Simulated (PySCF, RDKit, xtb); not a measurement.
**Si2ClF: from the formula to a structure**

Only the formula Si2ClF is given. Aim: find the structure of lowest free energy at 298.15 K, then its properties.

Plan: many cheap relaxations first (GFN2-xTB), then density-functional screening, relaxation at PBE0-D3(BJ)/pcseg-1, vibrations and a final energy. The numbers are computed, not measured.

17 further runs of the same task are left out: 3 for a faulty analytic Hessian, 14 set aside as unsound or not needed.

## 1. Possible bonding patterns

All bonding patterns within simple valence rules are listed by program: one Lewis structure each, at most two rings and one unusual centre or charged pair. O–O, O–halogen and N–halogen bonds and N–N–N chains are not drawn. That gives 3 candidates.

```tsv
label	SMILES	spin
c004	F[Si](=[Si])Cl	singlet
c278	F[Si]#[Si]Cl	singlet
c587	F[Si](=[Si])Cl	triplet
```

Candidates are built by distance geometry, with a force field where one applies, in up to four conformers (letters a to d). 10 starts with atoms placed at random are added, to find patterns that the rules miss.

## 2. First filter: tight binding

All 14 starts are relaxed the same way. One of them, c931 (atoms placed at random), in full:

Input file start.xyz:

```xyz
4
c931
Cl     1.292380    -0.234060    -1.198610
F      0.314730    -1.087050     0.131070
Si    -0.972390     0.014040     0.828330
Si    -1.183020    -0.653790    -1.121490
```

Command:

```console
$ xtb start.xyz --gfn 2 --opt
```

Output, shortened:

```text
* xtb version 6.7.1
[...]
          :  # basis functions                  34          :
[...]
          :  # electrons                        22          :
[...]
          :  Hamiltonian                  GFN2-xTB          :
[...]
          :  net charge                          0          :
          :  unpaired electrons                  0          :
[...]
   *** convergence criteria satisfied after 25 iterations ***
[...]
   *** GEOMETRY OPTIMIZATION CONVERGED AFTER 24 ITERATIONS ***
[...]
   *** convergence criteria satisfied after 3 iterations ***
[...]
         ::                     SUMMARY                     ::
         :::::::::::::::::::::::::::::::::::::::::::::::::::::
         :: total energy             -12.762786178450 Eh    ::
         :: gradient norm              0.000706819884 Eh/a0 ::
         :: HOMO-LUMO gap              1.136596251306 eV    ::
         ::.................................................::
         :: SCC energy               -12.779570236816 Eh    ::
         :: -> isotropic ES            0.033686555154 Eh    ::
         :: -> anisotropic ES         -0.017568385292 Eh    ::
         :: -> anisotropic XC         -0.038159531163 Eh    ::
         :: -> dispersion             -0.003377632835 Eh    ::
         :: repulsion energy           0.016784058366 Eh    ::
         :: add. restraining           0.000000000000 Eh    ::
         :: total charge              -0.000000000000 e     ::
         :::::::::::::::::::::::::::::::::::::::::::::::::::::
[...]
        11        2.0000           -0.3129455              -8.5157 (HOMO)
        12                         -0.2711764              -7.3791 (LUMO)
[...]
     #   Z          covCN         q      C6AA      α(0)
     1  17 Cl       0.822    -0.436   113.346    16.287
     2   9 F        0.705    -0.348    12.899     4.241
     3  14 Si       1.677     0.402   184.914    28.912
     4  14 Si       1.744     0.382   185.305    28.932
[...]
     #   Z sym  total        # sym  WBO       # sym  WBO       # sym  WBO
 ---------------------------------------------------------------------------
     1  17 Cl   0.966 --     4 Si   0.935
     2   9 F    1.097 --     3 Si   1.082
     3  14 Si   2.521 --     4 Si   1.411     2 F    1.082
     4  14 Si   2.359 --     3 Si   1.411     1 Cl   0.935
 ---------------------------------------------------------------------------
[...]
molecular dipole:
                 x           y           z       tot (Debye)
 q only:       -1.504       0.304       0.307
   full:       -0.510       0.450      -0.006       1.728
molecular quadrupole (traceless):
[...]
          | TOTAL ENERGY              -12.762786178450 Eh   |
          | GRADIENT NORM               0.000706819884 Eh/α |
          | HOMO-LUMO GAP               1.136596251306 eV   |
           -------------------------------------------------
[...]
```

Hardware: 2 threads of Intel Xeon at 2.50GHz (Skylake/Cascade Lake), shared host.

## 3. What the search left

14 of the 14 relaxations converged; 10 ended on a minimum already found. 4 distinct structures remain:

```tsv
label	start	SMILES after	spin	energy (kcal/mol)
c958	random	[F][Si][Si][Cl] ‡	singlet	0.0
c004a	drawn	F[Si](=[Si])Cl	singlet	5.4
c278a	drawn	F[Si]#[Si]Cl	singlet	7.4
c587a	drawn	F[Si](=[Si])Cl	triplet	19.7
```

‡ marks the bonded skeleton alone, with all bonds drawn single: no Lewis structure was assigned that passes a check against the bond lengths.

GFN2-xTB has no spin polarisation, so it can't rank spin states and is rough for open shells.

## 4. Screening with a density functional

A choice of the minima (the low ones first, few conformers of a pattern, up to a cap) and the lowest that fell apart get a single point at r2SCAN-D4/def2-SVP on the tight-binding geometry, and one at HF/STO-3G for comparison. The lowest singlets are also tried as triplets at the same geometry (label ending in t). The first, c958:

Input file mol.xyz:

```xyz
4

Cl     0.190886     0.884252    -1.726076
F     -1.062328    -0.398482     1.920614
Si     0.456942    -0.104264     1.285332
Si    -0.222290    -0.976447    -0.729500
```

Input file calc.py:

```python
# F[Si]#[Si]Cl
from pyscf import gto, dft

molecule = gto.M(
    atom='mol.xyz',
    max_memory=3720,
    basis='def2-svp',
    verbose=3,
)

mf = dft.RKS(molecule, xc='r2scan')
mf = mf.density_fit(auxbasis='def2-universal-jkfit')
mf.grids.level = 3
mf.disp = 'd4'
mf.conv_tol = 1e-09
mf.max_cycle = 100
mf.kernel()
if not mf.converged:
    mf = mf.newton().run(mf.mo_coeff, mf.mo_occ)

energy = mf.e_tot
print('E(%s) = %.9f' % ('R2SCAN', energy))
```

Command:

```console
$ OMP_NUM_THREADS=2 python calc.py
```

Output:

```text
converged SCF energy = -1138.47898579347
E(R2SCAN) = -1138.478985793
```

Run time: 12 s. Hardware: 2 threads of Intel Xeon at 2.50GHz (Skylake/Cascade Lake), shared host; peak memory 0.33 GiB.

Relative energies in kcal/mol, each column from its lowest structure that stays in one piece:

```tsv
label	SMILES	spin	GFN2-xTB	HF/STO-3G	r2SCAN-D4/def2-SVP
c587a	F[Si](=[Si])Cl	triplet	19.7	13.0	0.0
c004a	F[Si](=[Si])Cl	singlet	5.4	39.5	12.4
c958t	[F][Si][Si][Cl] ‡	triplet	–	–	13.6
c958	[F][Si][Si][Cl] ‡	singlet	0.0	0.0	15.7
c278a	F[Si]#[Si]Cl	singlet	7.4	51.5	24.5
```

‡ marks the bonded skeleton alone, with all bonds drawn single: no Lewis structure was assigned that passes a check against the bond lengths.

(Continued in part 2 of 2.)
